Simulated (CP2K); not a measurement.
# CH2BrCl (SMILES ClCBr) at PBE/def2-SVPD

What is the vertical ionisation energy of CH2BrCl at PBE/def2-SVPD? 

Program for the calculation: CP2K 2026.2.

3 further runs of the same task are left out: 2 that didn't finish, 1 set aside as unsound or not needed.

## Step 1: The molecule

The species is CH2BrCl (5 atoms), meant as a singlet with charge 0. SMILES: `ClCBr`. The coordinates come from a PBE0-D4/def2-TZVP relaxation.

Bond lengths: Cl1–C2 1.755 Å, C2–Br3 1.930 Å, C2–H4 1.085 Å, C2–H5 1.085 Å. Angles: Cl1–C2–Br3 113.3°, Cl1–C2–H4 108.8°, Cl1–C2–H5 108.8°, Br3–C2–H4 107.1°, Br3–C2–H5 107.1°, H4–C2–H5 111.8°.

## Step 2: A single-point energy at PBE/def2-SVPD

Input file gas.inp:

```
&FORCE_EVAL
 METHOD QS
 &DFT
  BASIS_SET_FILE_NAME ./def2_svpd.basis
  POTENTIAL_FILE_NAME POTENTIAL
  &QS
   METHOD GAPW
   EPS_DEFAULT 1.0E-10
  &END QS
  # plane-wave cutoff in Ry
  &MGRID
   CUTOFF 280
   REL_CUTOFF 50
   NGRIDS 4
  &END MGRID
  # cluster boundary conditions
  &POISSON
   PERIODIC NONE
   POISSON_SOLVER MULTIPOLE
  &END POISSON
  # SCF settings
  &SCF
   SCF_GUESS ATOMIC
   EPS_SCF 1.0E-07
   MAX_SCF 80
   ADDED_MOS 5
   &DIAGONALIZATION
    ALGORITHM STANDARD
   &END DIAGONALIZATION
   &MIXING
    METHOD DIRECT_P_MIXING
    ALPHA 0.4
   &END MIXING
  &END SCF
  &XC
   &XC_FUNCTIONAL
    &GGA_X_PBE
    &END GGA_X_PBE
    &GGA_C_PBE
    &END GGA_C_PBE
   &END XC_FUNCTIONAL
  &END XC
  &PRINT
   &MOMENTS
    PERIODIC F
    REFERENCE COM
    MAX_MOMENT 1
   &END MOMENTS
   &MO ON
    ENERGIES T
    OCCUPATION_NUMBERS T
    NDIGITS 6
    &EACH
     QS_SCF 0
    &END EACH
    ADD_LAST NUMERIC
   &END MO
   &LOWDIN ON
   &END LOWDIN
   &HIRSHFELD OFF
   &END HIRSHFELD
  &END PRINT
 &END DFT
 &SUBSYS
  &CELL
   ABC 11.5 10.3 10.7
   PERIODIC NONE
  &END CELL
  &COORD
   Cl     4.286195     5.111475     5.815690
   C      5.901835     5.002165     5.138210
   Br     7.213805     4.350785     6.394760
   H      6.219475     5.992475     4.829950
   H      5.885455     4.307525     4.305240
  &END COORD
  &KIND Cl
   BASIS_SET def2-SVPD
   POTENTIAL ALL
   LEBEDEV_GRID 194
   RADIAL_GRID 100
  &END KIND
  &KIND C
   BASIS_SET def2-SVPD
   POTENTIAL ALL
   LEBEDEV_GRID 194
   RADIAL_GRID 100
  &END KIND
  &KIND Br
   BASIS_SET def2-SVPD
   POTENTIAL ALL
   LEBEDEV_GRID 194
   RADIAL_GRID 100
  &END KIND
  &KIND H
   BASIS_SET def2-SVPD
   POTENTIAL ALL
   LEBEDEV_GRID 194
   RADIAL_GRID 100
  &END KIND
 &END SUBSYS
&END FORCE_EVAL
&GLOBAL
 PROJECT gas
 RUN_TYPE ENERGY
 PRINT_LEVEL MEDIUM
&END GLOBAL
```

On the command line:

```console
OMP_NUM_THREADS=1 cp2k.psmp -i gas.inp -o gas.out
```

Output:

```text
CP2K| version string:                                       CP2K version 2026.2
[...]
 GLOBAL| Method name                                                        CP2K
[...]
 GLOBAL| Run type                                                         ENERGY
[...]
 DFT| Spin restricted Kohn-Sham (RKS) calculation                            RKS
 DFT| Multiplicity                                                             1
[...]
 DFT| Charge                                                                   0
[...]
 FUNCTIONAL| GGA_X_PBE:
[...]
 FUNCTIONAL| GGA_C_PBE:
[...]
 QS| Method:                                                                GAPW
[...]
 QS| Density cutoff [a.u.]:                                                140.0
[...]
 QS| Relative density cutoff [a.u.]:                                        25.0
[...]
                             - Atoms:                                          5
[...]
                             - Spherical basis functions:                    104
[...]
 Number of electrons:                                                         60
[...]
     1 P_Mix/Diag. 0.40E+00    1.0     0.69311140     -3072.8947365548 -3.07E+03
[...]
    15 DIIS/Diag.  0.10E-06    1.0     0.00000007     -3072.5563951503  9.09E-13
  *** SCF run converged in    15 steps ***
[...]
  Overlap energy of the core charge distribution:               0.00000216003238
  Self energy of the core charge distribution:               -921.90836077950075
  Core Hamiltonian energy:                                  -2346.55855057140388
  Hartree energy:                                             203.01823644677182
  Exchange-correlation energy:                                -23.84377809934481
[...]
                     Mulliken Population Analysis
 #  Atom  Element  Kind  Atomic population                           Net charge
       1     Cl       1         17.301267                             -0.301267
       2     C        2          5.883597                              0.116403
       3     Br       3         35.062055                             -0.062055
       4     H        4          0.876485                              0.123515
       5     H        4          0.876595                              0.123405
 # Total charge                             60.000000                 -0.000000
[...]
  Dipole moment [Debye]
    X=  0.3202410E+00 Y=  0.3867966E+00 Z= -0.1439157E+01  Total=      1.5242506
 ENERGY| Total FORCE_EVAL ( QS ) energy [hartree]          -3072.556395150258140
[...]
```

Wall time 17 s (1 thread of Arm Neoverse V2, shared host); peak memory 0.69 GiB.

## Step 3: The doublet cation, same level

Input file molecule.xyz:

```xyz
5

Cl    -1.615160     0.158590     0.518920
C      0.000480     0.049280    -0.158560
Br     1.312450    -0.602100     1.097990
H      0.318120     1.039590    -0.466820
H     -0.015900    -0.645360    -0.991530
```

Input file job.inp:

```
&GLOBAL
    PROJECT_NAME job
    RUN_TYPE ENERGY
    PRINT_LEVEL MEDIUM
&END GLOBAL

&FORCE_EVAL
    METHOD Quickstep
    &DFT
        BASIS_SET_FILE_NAME ./def2_svpd.basis
        POTENTIAL_FILE_NAME POTENTIAL
        CHARGE 1
        MULTIPLICITY 2
        UKS T
        &QS
            METHOD GAPW
            EPS_DEFAULT 1.0E-10
        &END QS
        &MGRID
            CUTOFF 280
            REL_CUTOFF 50
            NGRIDS 4
        &END MGRID
        &POISSON
            PERIODIC NONE
            POISSON_SOLVER MULTIPOLE
        &END POISSON
        &SCF
            SCF_GUESS ATOMIC
            EPS_SCF 1.0E-06
            MAX_SCF 50
            &OT ON
                MINIMIZER DIIS
                PRECONDITIONER FULL_ALL
            &END OT
            &OUTER_SCF
                EPS_SCF 1.0E-06
                MAX_SCF 5
            &END OUTER_SCF
        &END SCF
        &XC
            &XC_FUNCTIONAL
                &GGA_X_PBE
                &END GGA_X_PBE
                &GGA_C_PBE
                &END GGA_C_PBE
            &END XC_FUNCTIONAL
        &END XC
        &PRINT
            &MOMENTS
                PERIODIC F
                REFERENCE COM
                MAX_MOMENT 1
            &END MOMENTS
            &MO_CUBES
                NLUMO 1
                NHOMO -1
                WRITE_CUBE F
            &END MO_CUBES
            &LOWDIN ON
            &END LOWDIN
            &HIRSHFELD OFF
            &END HIRSHFELD
        &END PRINT
    &END DFT
    &SUBSYS
        &CELL
            ABC [angstrom] 11.5 10.3 10.7
            PERIODIC NONE
        &END CELL
        &TOPOLOGY
            COORD_FILE_NAME molecule.xyz
            COORD_FILE_FORMAT XYZ
            &CENTER_COORDINATES
            &END CENTER_COORDINATES
        &END TOPOLOGY
        &KIND Cl
            BASIS_SET def2-SVPD
            POTENTIAL ALL
            LEBEDEV_GRID 194
            RADIAL_GRID 100
        &END KIND
        &KIND C
            BASIS_SET def2-SVPD
            POTENTIAL ALL
            LEBEDEV_GRID 194
            RADIAL_GRID 100
        &END KIND
        &KIND Br
            BASIS_SET def2-SVPD
            POTENTIAL ALL
            LEBEDEV_GRID 194
            RADIAL_GRID 100
        &END KIND
        &KIND H
            BASIS_SET def2-SVPD
            POTENTIAL ALL
            LEBEDEV_GRID 194
            RADIAL_GRID 100
        &END KIND
    &END SUBSYS
&END FORCE_EVAL
```

On the command line:

```console
OMP_NUM_THREADS=1 cp2k.psmp job.inp > job.out
```

Output:

```text
CP2K| version string:                                       CP2K version 2026.2
[...]
 GLOBAL| Method name                                                        CP2K
[...]
 GLOBAL| Run type                                                         ENERGY
[...]
 DFT| Spin unrestricted (spin-polarized) Kohn-Sham calculation               UKS
 DFT| Multiplicity                                                             2
[...]
 DFT| Charge                                                                   1
[...]
 FUNCTIONAL| GGA_X_PBE:
[...]
 FUNCTIONAL| GGA_C_PBE:
[...]
 QS| Method:                                                                GAPW
[...]
 QS| Density cutoff [a.u.]:                                                140.0
[...]
 QS| Relative density cutoff [a.u.]:                                        25.0
[...]
                             - Atoms:                                          5
[...]
                             - Spherical basis functions:                    104
[...]
 Number of electrons:                                                         30
[...]
     1 OT DIIS     0.15E+00    1.9     0.33121451     -2930.4746196003 -2.93E+03
[...]
    30 OT DIIS     0.15E+00    1.9     0.00000060     -3072.1765004695 -1.00E-08
  *** SCF run converged in    30 steps ***
[...]
  Overlap energy of the core charge distribution:               0.00000216003238
  Self energy of the core charge distribution:               -921.90836077950075
  Core Hamiltonian energy:                                  -2346.84787276605539
  Hartree energy:                                             203.39503620622838
  Exchange-correlation energy:                                -23.53037462967665
[...]
                     Mulliken Population Analysis
 #  Atom  Element  Kind  Atomic population (alpha,beta) Net charge  Spin moment
       1     Cl       1         8.661509     8.328776     0.009715     0.332734
       2     C        2         2.914073     2.982018     0.103909    -0.067944
       3     Br       3        17.588876    17.005731     0.405393     0.583145
       4     H        4         0.417760     0.341755     0.240485     0.076006
       5     H        4         0.417781     0.341721     0.240498     0.076060
 # Total charge and spin       30.000000    29.000000     1.000000     1.000000
[...]
  Dipole moment [Debye]
    X= -0.7335511E+00 Y=  0.8255358E+00 Z= -0.2179621E+01  Total=      2.4434313
[...]
 WARNING : did not converge in ot_eigensolver
 number of iterations          299  exceeded maximum
 current gradient / target gradient   3.4713473840748984E-005  /    1.0000000000000001E-005
[...]
 HOMO - LUMO gap [eV] :    0.127472
 ENERGY| Total FORCE_EVAL ( QS ) energy [hartree]          -3072.176500469505299
[...]
```

Run time: 2.6 min. Hardware: 1 thread of Arm Neoverse V2, shared host; peak memory 0.85 GiB.

## Step 4: Results

At PBE/def2-SVPD:

| quantity | value |
| --- | --- |
| singlet CH2BrCl: total energy | -3072.55640 Eh |
| singlet CH2BrCl: dipole moment | 1.52 D |
| singlet CH2BrCl: HOMO energy | -7.05 eV |
| singlet CH2BrCl: LUMO energy | -1.81 eV |
| singlet CH2BrCl: HOMO–LUMO gap | 5.24 eV |
| doublet cation: total energy | -3072.17650 Eh |
| doublet cation: HOMO energy (highest over α and β) | -13.73 eV |
| doublet cation: LUMO energy (lowest over α and β) | -13.60 eV |
| doublet cation: ⟨S²⟩ | 0.751 |
| vertical ionisation energy (to the doublet cation) | 10.337 eV |

**Reading.** The vertical ionisation energy comes to 10.34 eV (997 kJ/mol). −ε(HOMO) before ionisation, 7.05 eV, is 3.29 eV below this ionisation energy.
